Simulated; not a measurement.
**Palladium, dhcp under PBEsol: from relaxation to bulk modulus**

The plan for palladium in the dhcp structure: relax it, solve it on a dense k-mesh, then scale the cell to 7 volumes from 88 to 112 % of the relaxed one and try a fit of the equation of state. The start is antiferromagnetic (alternate layers). The k-meshes are 13×13×4 for the relaxation; 17×17×5 for the dense run; 15×15×4 for the volumes.

Computed with an electronic-structure code (DFT PBEsol, plane waves (420 eV) with PAW, scalar-relativistic; PAW files made under PBE, frozen cores solved again for the functional, unless a step says otherwise).

### Step 1. The system as given

Symmetry: P6_3/mmc, No. 194, hexagonal system. The conventional cell has a = 2.751 Å, b = 2.751 Å, c = 8.983 Å, α = 90.00°, β = 90.00°, γ = 120.00°. Pd (site symmetry -3m) is surrounded by 12 Pd at 2.75 Å. Pd (site symmetry -6m2) is surrounded by 12 Pd at 2.75 Å.

As a file:

```xyz
4
Lattice="2.7505 0.0000 0.0000 -1.3753 2.3820 0.0000 0.0000 0.0000 8.9831" Properties=species:S:1:pos:R:3 pbc="T T T"
Pd    0.0000    0.0000    0.0000
Pd    0.0000    0.0000    4.4916
Pd    0.0000    1.5880    2.2458
Pd    1.3753    0.7940    6.7374
```

The atoms start with moments of +0.5 ×2, -0.5 ×2 μB.

### Step 2. Geometry optimisation

The input, input.yaml:

```yaml
crystal:
  lattice:
    - [2.7505001182, 0.0, 0.0]
    - [-1.3752500591, 2.3820029755, 0.0]
    - [0.0, 0.0, 8.9831333861]
  atoms:
    - { symbol: Pd, position: [0.0, 0.0, 0.0], spin: 0.5 }
    - { symbol: Pd, position: [0.0, 0.0, 0.5], spin: 0.5 }
    - { symbol: Pd, position: [0.3333333333, 0.6666666667, 0.25], spin: -0.5 }
    - { symbol: Pd, position: [0.6666666667, 0.3333333333, 0.75], spin: -0.5 }
hamiltonian:
  xc: pbesol
  pseudopotentials:
    kind: paw
    paw:
      Pd: "pseudopotentials/Pd.paw"
basis:
  ecutwfc: 420
  fft_grid_basis: typed
kpoints:
  mp_grid: { grid: [13, 13, 4], shift: [0, 0, 0] }
magnetization:
  spin_polarized: true
scf:
  occupations: { method: fermi_dirac, width: 0.05 }
relax:
  max_steps: 60
  f_tol: 0.01
  cell: {}
```

Standard output:

```text
Warning: <dir> the record states the generating functional pbe (its physics header spells it `PBE`), which answers neither for hamiltonian.xc's functional nor for the pbesol family's — results may be inconsistent (PPs are generated against a specific XC)
Warning: RAYON_NUM_THREADS=2 ignored (pool sized by the plan → 2); use --threads N
Engine: dft, x86_64-unknown-linux-gnu
Pseudopotentials: kind: paw
Pseudopotential: Pd, paw, valence charge 18, recommended cutoff 420 eV (normal), <dir>
Functional definition: PBEsol
  exchange = pbesol_x
  correlation = pbesol_c
Crystal: 4 atoms, lattice volume = 58.855 Å³
Basis set: ecut = 420 eV, 1153 PW (Γ), exchange–correlation on 40×40×128 points (8 copies of the dense FFT grid, shifted against one another)
Bands: 45, of which v1, the nominal top of the filled ones, is band 36 counted from 1 (35 counted from 0)
Symmetry: 24 space group operations
Space group: P63/mmc (ITA 194), of the structure as read, at distance tolerance 3.9e-5 Å
Magnetic group: BNS 194.263 (UNI 1493), of the structure as read, at distance tolerance 3.9e-5 Å
k-points: 63 of 676
Non-local potential: Pd, projectors of the file, l = 0: 2, l = 1: 2, l = 2: 2, l = 3: 1
PAW form: soft (Blöchl's): semilocal exchange-correlation on the pseudo side does not see the compensation charge
PAW frozen core: Pd, regenerated for the run's functional, and the local potential with it (the file was generated under x = pbe(κ = 0.804, μ = 0.2195149727645171), c = pbe(β = 0.06672455060314922))
PAW one-centre angular grid: Pd, 590 points (default); XC on 64 Gauss nodes
Initial density: superposition of atomic densities (chi_scale 0.1, normalization cell)
Starting moments: Σ|m| = 2 μB on 4 of 4 sites
Starting magnetic order: compensated ferrimagnet; no operation exchanges its spin sublattices
Initial wavefunctions: pseudopotential atomic-orbital guess
Functional: x = pbesol(κ = 0.804, μ = 0.12345679012345678), c = pbesol(β = 0.046)
SCF iter   1: F=—  HF=-27630.940940 eV  |F-HF|=—  |Δ(HF+E_count)|=         —  Δρ=8.73e-2 (↑8.63e-2 ↓8.73e-2)  dr2=1.64e1  dr2_m=2.91e-1  M=0.019 μB ∫|m|=0.740 μB  β_m=0.30  ethr=3.10e-3  ⟨swp⟩=6.2  Hψ=21521  notcnv=0  defer=23
preconditioner: auto → Kerker (q_TF=auto, 2.822 Å⁻¹)  [metal: Δε(μ)=0.006 eV  Ē_g=9.768 eV  σ=0.050 eV  W_gap=0.03  n_scr=26 (ndim 8)  ℏωp=30.6 eV  f_vac=0.000  D(μ)=8.59/eV (n_scr^D=134)]
spin=Collinear: Kerker preconditioning applied to the charge; magnetization (m = ρ↑ − ρ↓) channel mixes plain (no charge-response kernel on spin).
SCF iter   2: F=—  HF=-27627.997840 eV  |F-HF|=—  |Δ(HF+E_count)|=    2.94e0  Δρ=5.22e-2 (↑5.18e-2 ↓5.22e-2)  dr2=5.58e0  dr2_m=1.75e-1  M=0.026 μB ∫|m|=0.635 μB  β_m=0.30  ethr=3.10e-3  ⟨swp⟩=2.0  Hψ=9859  notcnv=0  defer=288
SCF iter   3: F=—  HF=-27626.530589 eV  |F-HF|=—  |Δ(HF+E_count)|=    1.47e0  Δρ=2.16e-2 (↑2.08e-2 ↓2.16e-2)  dr2=2.23e-1  dr2_m=1.10e-1  M=0.025 μB ∫|m|=0.532 μB  β_m=0.30  ethr=3.10e-3  ⟨swp⟩=2.7  Hψ=9925  notcnv=0  defer=288
SCF iter   4: F=—  HF=-27626.528583 eV  |F-HF|=—  |Δ(HF+E_count)|=   2.01e-3  Δρ=1.39e-2 (↑1.39e-2 ↓1.06e-2)  dr2=3.87e-2  dr2_m=7.22e-2  M=0.046 μB ∫|m|=0.449 μB  β_m=0.30  ethr=3.10e-4  ⟨swp⟩=2.0  Hψ=11358  notcnv=0  defer=336
SCF iter   5: F=—  HF=-27626.537873 eV  |F-HF|=—  |Δ(HF+E_count)|=   9.29e-3  Δρ=9.63e-3 (↑9.28e-3 ↓9.63e-3)  dr2=2.96e-3  dr2_m=4.67e-2  M=0.037 μB ∫|m|=0.384 μB  β_m=0.30  ethr=5.38e-5  ⟨swp⟩=1.3  Hψ=6393  notcnv=0  defer=336
SCF iter   6: F=—  HF=-27626.543417 eV  |F-HF|=—  |Δ(HF+E_count)|=   5.54e-3  Δρ=7.74e-3 (↑7.74e-3 ↓7.64e-3)  dr2=1.69e-3  dr2_m=3.09e-2  M=0.040 μB ∫|m|=0.329 μB  β_m=0.30  ethr=4.12e-6  ⟨swp⟩=1.9  Hψ=6884  notcnv=0  defer=336
SCF iter   7: F=—  HF=-27626.547129 eV  |F-HF|=—  |Δ(HF+E_count)|=   3.71e-3  Δρ=6.25e-3 (↑6.15e-3 ↓6.25e-3)  dr2=8.93e-5  dr2_m=2.07e-2  M=0.041 μB ∫|m|=0.282 μB  β_m=0.30  ethr=2.34e-6  ⟨swp⟩=2.2  Hψ=9108  notcnv=0  defer=336
SCF iter   8: F=—  HF=-27626.549786 eV  |F-HF|=—  |Δ(HF+E_count)|=   2.66e-3  Δρ=5.13e-3 (↑5.13e-3 ↓5.11e-3)  dr2=3.51e-5  dr2_m=1.41e-2  M=0.042 μB ∫|m|=0.241 μB  β_m=0.30  ethr=1.24e-7  ⟨swp⟩=2.0  Hψ=7919  notcnv=0  defer=336
Mixer restart at iter 8: flushing history
spin-set hold released at iteration 8 (site moments contracting): the magnetisation degrees of freedom join the quasi-Newton model from the next iteration; the mixer history was flushed
SCF iter   9: F=—  HF=-27626.551632 eV  |F-HF|=—  |Δ(HF+E_count)|=   1.85e-3  Δρ=4.26e-3 (↑4.25e-3 ↓4.26e-3)  dr2=2.45e-5  dr2_m=9.77e-3  M=0.043 μB ∫|m|=0.207 μB  β_m=0.45  ethr=4.88e-8  ⟨swp⟩=2.2  Hψ=8955  notcnv=0  defer=336
SCF iter  10: F=—  HF=-27626.555553 eV  |F-HF|=—  |Δ(HF+E_count)|=   3.92e-3  Δρ=1.64e-3 (↑1.64e-3 ↓1.45e-3)  dr2=4.09e-5  dr2_m=1.28e-3  M=0.044 μB ∫|m|=0.086 μB  β_m=0.82  ethr=3.40e-8  ⟨swp⟩=3.1  Hψ=11946  notcnv=0  defer=336
SCF iter  11: F=—  HF=-27626.556335 eV  |F-HF|=—  |Δ(HF+E_count)|=   7.82e-4  Δρ=7.39e-4 (↑4.94e-4 ↓7.39e-4)  dr2=1.42e-3  dr2_m=1.84e-5  M=0.043 μB ∫|m|=0.046 μB  β_m=0.66  ethr=3.40e-8  ⟨swp⟩=2.6  Hψ=10856  notcnv=0  defer=336
SCF iter  12: F=—  HF=-27626.556256 eV  |F-HF|=—  |Δ(HF+E_count)|=   7.90e-5  Δρ=3.06e-4 (↑3.06e-4 ↓1.80e-4)  dr2=9.58e-5  dr2_m=2.05e-5  M=0.043 μB ∫|m|=0.045 μB  β_m=0.79  ethr=3.40e-8  ⟨swp⟩=2.1  Hψ=9811  notcnv=0  defer=336
SCF iter  13: F=—  HF=-27626.556262 eV  |F-HF|=—  |Δ(HF+E_count)|=   5.61e-6  Δρ=6.32e-5 (↑6.21e-5 ↓6.32e-5)  dr2=2.18e-6  dr2_m=1.78e-6  M=0.040 μB ∫|m|=0.042 μB  β_m=0.89  ethr=3.40e-8  ⟨swp⟩=2.1  Hψ=8583  notcnv=0  defer=336
SCF iter  14: F=—  HF=-27626.556263 eV  |F-HF|=—  |Δ(HF+E_count)|=   1.08e-6  Δρ=5.33e-5 (↑5.33e-5 ↓4.22e-5)  dr2=1.22e-7  dr2_m=1.21e-6  M=0.037 μB ∫|m|=0.039 μB  β_m=0.95  ethr=3.03e-9  ⟨swp⟩=2.1  Hψ=8284  notcnv=0  defer=336
SCF iter  15: F=—  HF=-27626.556264 eV  |F-HF|=—  |Δ(HF+E_count)|=   1.54e-6  Δρ=4.65e-5 (↑3.43e-5 ↓4.65e-5)  dr2=1.09e-7  dr2_m=8.72e-7  M=0.031 μB ∫|m|=0.033 μB  β_m=0.82  ethr=1.39e-10  ⟨swp⟩=3.6  Hψ=16703  notcnv=0
SCF iter  16: F=—  HF=-27626.556267 eV  |F-HF|=—  |Δ(HF+E_count)|=   3.28e-6  Δρ=1.80e-5 (↑1.80e-5 ↓1.43e-5)  dr2=3.94e-8  dr2_m=1.27e-7  M=0.011 μB ∫|m|=0.012 μB  β_m=0.95  ethr=1.39e-10  ⟨swp⟩=4.3  Hψ=18123  notcnv=0
SCF iter  17: F=—  HF=-27626.556268 eV  |F-HF|=—  |Δ(HF+E_count)|=   5.22e-7  Δρ=3.21e-6 (↑2.55e-6 ↓3.21e-6)  dr2=1.14e-8  dr2_m=1.57e-9  M=0.000 μB ∫|m|=0.000 μB  β_m=0.98  ethr=5.47e-11  ⟨swp⟩=4.0  Hψ=17953  notcnv=0
SCF iter  18: F=-27626.556268 eV  HF=-27626.556268 eV  |F-HF|=3.67e-10  |Δ(HF+E_count)|=  1.27e-10  Δρ=5.65e-7 (↑5.60e-7 ↓5.65e-7)  dr2=7.79e-10  dr2_m=1.80e-11  M=0.000 μB ∫|m|=0.000 μB  ethr=1.58e-11  ⟨swp⟩=2.5  Hψ=11407  notcnv=0
WARN: the starting moments were not kept: the SCF closed with an absolute magnetisation of 2.3e-5 μB, where they sum to 2 μB in size (4 sites). That is at most 0.1 of that sum. Measured as dr2_m measures the in/out step, that magnetisation stands 1.0e-10 eV from none, at or under the dr2_threshold of 1.0e-7 eV: it is no larger than a step whose dr2_m would equal this threshold. The system may hold no moment; this SCF shows only that its start led to no more than that. To try another start: raise the starting moments (crystal.atoms[].spin, magnetization.per_species, magnetization.initial_magnetization, or on a non-collinear deck that types none of these the spinor_matrix: blocks that start its atoms; where the total moment is fixed, keep their sum and leave initial_magnetization as it is; typed ones take the place of any that the run laid by itself, positive ones on a crystal's lanthanoids without a Hubbard term where scf.initial_density.shell_occupations: [] is typed) or, if the notice of its spin-set hold's release reads "site moments contracting" or "site moments show no strong build", lengthen the hold (scf.mixing.spin_hold: { on: { confirm: 4 } }). Each may lead to a state that holds a moment. A second SCF, from the converged charge density, with the starting moments and any scf.initial_density.shell_occupations laid on it anew, would have followed, and was not run: the deck does not ask for one (magnetization.retry_lost_moments is false, the default). To let it run, set magnetization.retry_lost_moments: true and run the deck again, where that key's refused combinations let it; where memory then withholds it, that run's warning says so.
SCF 1 converged in 18 iterations: F = -27626.556268 eV  dr2 = 7.79e-10
relax step   1: F+E_penalty+E_count = -27626.55626798 eV  Δ(F+E_penalty+E_count) = +0.000e0 eV  max|allowed force component| = 2.197e-17 eV/Å  Δτ_max = 0.0000 Å  P = -1.751 GPa  Ω = 58.855 Å³  (18 SCF iters, dr2 threshold 1.00e-7 eV, accepted)
[... 23 lines left out ...]
relax step   2: F+E_penalty+E_count = -27626.55957188 eV  Δ(F+E_penalty+E_count) = -3.304e-3 eV  max|allowed force component| = 5.551e-17 eV/Å  Δτ_max = 0.0000 Å  P = +1.606 GPa  Ω = 57.881 Å³  energy of the carried Pulay correction = +2.726e-4 eV  (10 SCF iters, dr2 threshold 4.00e-7 eV, accepted)
[... 15 lines left out ...]
relax step   3: F+E_penalty+E_count = -27626.56169731 eV  Δ(F+E_penalty+E_count) = -2.125e-3 eV  max|allowed force component| = 5.435e-17 eV/Å  Δτ_max = 0.0000 Å  P = +0.112 GPa  Ω = 58.300 Å³  energy of the carried Pulay correction = +1.533e-4 eV  (7 SCF iters, dr2 threshold 4.00e-7 eV, accepted)
[... 14 lines left out ...]
relax step   4: F+E_penalty+E_count = -27626.56182231 eV  Δ(F+E_penalty+E_count) = -1.250e-4 eV  max|allowed force component| = 4.626e-17 eV/Å  Δτ_max = 0.0000 Å  P = +0.001 GPa  Ω = 58.333 Å³  energy of the carried Pulay correction = +1.436e-4 eV  (6 SCF iters, dr2 threshold 3.88e-7 eV, accepted)
[... 13 lines left out ...]
relax step   5: F+E_penalty+E_count = -27626.56184401 eV  Δ(F+E_penalty+E_count) = -2.170e-5 eV  max|allowed force component| = 5.782e-18 eV/Å  Δτ_max = 0.0000 Å  P = -0.001 GPa  Ω = 58.334 Å³  energy of the carried Pulay correction = +1.429e-4 eV  (6 SCF iters, dr2 threshold 3.15e-8 eV, accepted)
[... 11 lines left out ...]
relax step   6: F+E_penalty+E_count = -27626.56168281 eV  Δ(F+E_penalty+E_count) = +1.612e-4 eV  max|allowed force component| = 1.272e-17 eV/Å  Δτ_max = 0.0000 Å  P = +0.004 GPa  Ω = 58.334 Å³  stress off target by 4.70e-3 GPa  SCF on the basis re-selected at this cell (its energy is not comparable with the rows above)  (6 SCF iters)
basis re-selected at this cell: Δ(F+E_penalty+E_count) = +1.612e-4 eV, ΔP = +0.006 GPa vs the last step (what re-selecting the basis moved, of the pressure what is left beyond the Pulay correction that the steps carried, after the strain that the cell walked since its last selection, with what the two solves' SCF thresholds leave and, on support functions, any second-order correction that the steps lacked; it is no measure of the basis error at this ecutwfc). This SCF's stress stands 4.70e-3 GPa from its target on what of the cell is left free (relax.cell.stress_tol is 5.00e-2 GPa) and its largest allowed force component is 1.27e-17 eV/Å (relax.f_tol is 1.00e-2 eV/Å): within both
SCF converged after 6 iterations
Magnetization: -0.0000 μB (36.0000 up, 36.0000 down)
Absolute magnetization: 0.0000 μB (∫|ρ↑−ρ↓|, with the PAW one-centre terms)
Spin contamination: 0.0000 ħ² per cell (⟨S²⟩ above its minimum at these occupations)
Per-site moments (μB) at R_I (Å): [(-9.8323224242091e-7, 1.126752480272734), (-9.832322425314507e-7, 1.126752480272734), (-1.7950466250406201e-6, 1.126752480272734), (-1.7950466251628792e-6, 1.126752480272734)]
Free energy (F): -27626.561683 eV
Harris-Foulkes:  -27626.561683 eV  (|F-HF|=3.64e-12)
Internal energy: -27626.489096 eV  (E = F + TS)
E sigma→0 (E₀):  -27626.525389 eV
Entropy (-TS):   -0.072587 eV (-18.147 meV/atom)
Fermi energy:    19.990262 eV
--- Per-component energies (eV) ---
  E_band       = -537.001619
  E_kinetic    = 2054.523608
  E_local      = -6931.563128  (includes V_loc(G=0)·N_el)
  E_nonlocal   = 876.976279
  E_hartree    = 2813.209817
  E_xc         = -671.172728
  E_vxc        = -845.291115  (∫ρ·V_xc dr)
  E_paw        = -14739.145088  (= ΣΔE_a)
  E_vpaw       = -1318.067743  (= ΣTr[D̂ρ^β])
  E_aug_tail   = 0.000885  (compensation charges beyond the density's cutoff)
  E_ewald      = -11030.528837
  E_core_change = 1.210096  (= ΣΔE_core)
  E_smearing   = -0.072587  (= −TS)
  E_closure    = -0.000000  (closes the sum)
  Σ components = -27626.561683   (vs F -27626.561683, Δ=0.00e0)
--- Forces (eV/Å), atoms counted from 1 ---
  atom   1  Pd     0.00000000     0.00000000    -0.00000000
  atom   2  Pd    -0.00000000     0.00000000     0.00000000
  atom   3  Pd     0.00000000    -0.00000000     0.00000000
  atom   4  Pd    -0.00000000     0.00000000     0.00000000
  max |Σ_I F_I| component: 4.63e-18 eV/Å
--- Stress (GPa, compression-positive) ---
        0.004703       0.000000       0.000000
        0.000000       0.004703       0.000000
        0.000000       0.000000       0.002781
  P = ⅓ Tr σ = 0.0041 GPa (0.041 kbar)
--- Relaxed structure (5 steps of the walk, 5 accepted, 1 SCFs on fresh bases) ---
  F+E_penalty+E_count = -27626.56168281 eV   max|allowed force component| = 1.272e-17 eV/Å   (the final SCF, on the basis selected at the relaxed cell)
  cell:  # Å, volume = 58.3340 Å³
    - [2.7315211642975368, 7.092896994147168e-37, 0.0]
    - [-1.3657605821487684, 2.365566719256514, 0.0]
    - [0.0, 0.0, 9.027806737897437]
  atoms:
    - { symbol: Pd, position: [7.2622685072044015e-34, -4.716447232801474e-35, 9.77056012517951e-38] }
    - { symbol: Pd, position: [7.135492436326685e-34, -4.0426690566869776e-35, 0.49999999999999994] }
    - { symbol: Pd, position: [0.3333333333333333, 0.6666666666666666, 0.24999999999999997] }
    - { symbol: Pd, position: [0.6666666666666666, 0.3333333333333333, 0.75] }
```

Run time: 30 s. Hardware: 2 threads of an x86-64 CPU, shared host; peak memory 0.55 GiB.

Relaxation path:

```tsv
step	energy change (meV/atom)	largest force (eV/Å)	pressure (GPa)	volume (Å³/atom)
1	0.00	0.0000	-1.75	14.714
2	-0.83	0.0000	1.61	14.470
3	-1.36	0.0000	0.11	14.575
4	-1.39	0.0000	0.00	14.583
5	-1.39	0.0000	0.00	14.584
6	-1.35	0.0000	0.00	14.584
```

Steps that repeat a cell are solved on a basis chosen anew, so their changes of energy are no gain of the relaxation.

The cell of the run, before and after:

|  | before | after | change |
| --- | --- | --- | --- |
| a (Å) | 2.751 | 2.732 | -0.7 % |
| b (Å) | 2.751 | 2.732 | -0.7 % |
| c (Å) | 8.983 | 9.028 | +0.5 % |
| volume (Å³/atom) | 14.714 | 14.584 | -0.9 % |
| shortest distance (Å) | 2.751 | 2.732 | -0.7 % |
| space group (spins left aside) | P6_3/mmc | P6_3/mmc | same |

### Step 3. Single point on a dense mesh

The input, input.yaml:

```yaml
crystal:
  lattice:
    - [2.7315211643, 0.0, 0.0]
    - [-1.3657605821, 2.3655667193, 0.0]
    - [0.0, 0.0, 9.0278067379]
  atoms:
    - { symbol: Pd, position: [0.0, 1.0, 0.0], spin: 0.5 }
    - { symbol: Pd, position: [0.0, 1.0, 0.5], spin: 0.5 }
    - { symbol: Pd, position: [0.3333333333, 0.6666666667, 0.25], spin: -0.5 }
    - { symbol: Pd, position: [0.6666666667, 0.3333333333, 0.75], spin: -0.5 }
hamiltonian:
  xc: pbesol
  pseudopotentials:
    kind: paw
    paw:
      Pd: "pseudopotentials/Pd.paw"
basis:
  ecutwfc: 420
  fft_grid_basis: typed
kpoints:
  mp_grid: { grid: [17, 17, 5], shift: [0, 0, 0] }
magnetization:
  spin_polarized: true
scf:
  occupations: { method: fermi_dirac, width: 0.05 }
```

Standard output (excerpt; [...] marks lines left out):

```text
Warning: <dir> the record states the generating functional pbe (its physics header spells it `PBE`), which answers neither for hamiltonian.xc's functional nor for the pbesol family's — results may be inconsistent (PPs are generated against a specific XC)
Warning: RAYON_NUM_THREADS=2 ignored (pool sized by the plan → 2); use --threads N
[...]
[... 3 set-up lines as earlier in the session ...]
[...]
Crystal: 4 atoms, lattice volume = 58.334 Å³
Basis set: ecut = 420 eV, 1165 PW (Γ)
Bands: 45, of which v1, the nominal top of the filled ones, is band 36 counted from 1 (35 counted from 0)
[... 1 set-up line as earlier in the session ...]
[...]
WARN: the starting moments were not kept: 2 of 4 ended reversed and 2 kept their direction, counting a site from 0.1 of the cell's largest site moment. The largest reversed, site 2 (counted from 0, in the order of the report's site_moments_mub), started with -0.5 μB and closes at +1.7e-1 [...]
SCF converged after 30 iterations
Magnetization: 0.6815 μB (36.3407 up, 35.6593 down)
Absolute magnetization: 0.7140 μB (∫|ρ↑−ρ↓|, with the PAW one-centre terms)
Spin contamination: 0.0010 ħ² per cell (⟨S²⟩ above its minimum at these occupations)
Per-site moments (μB) at R_I (Å): [(0.175942479118731, 1.1267524802835984), (0.17594247911873084, 1.1267524802835984), (0.1713660446047843, 1.1267524802835984), (0.17136604460478416, 1.1267524802835984)]
Free energy (F): -27626.555488 eV
[...]
E sigma→0 (E₀):  -27626.517240 eV
Entropy (-TS):   -0.076496 eV (-19.124 meV/atom)
Fermi energy:    19.973418 eV
[...]
```

Wall time 23 s (2 threads of an x86-64 CPU, shared host); peak memory 0.67 GiB.

(Part 1 of 3 ends here.)
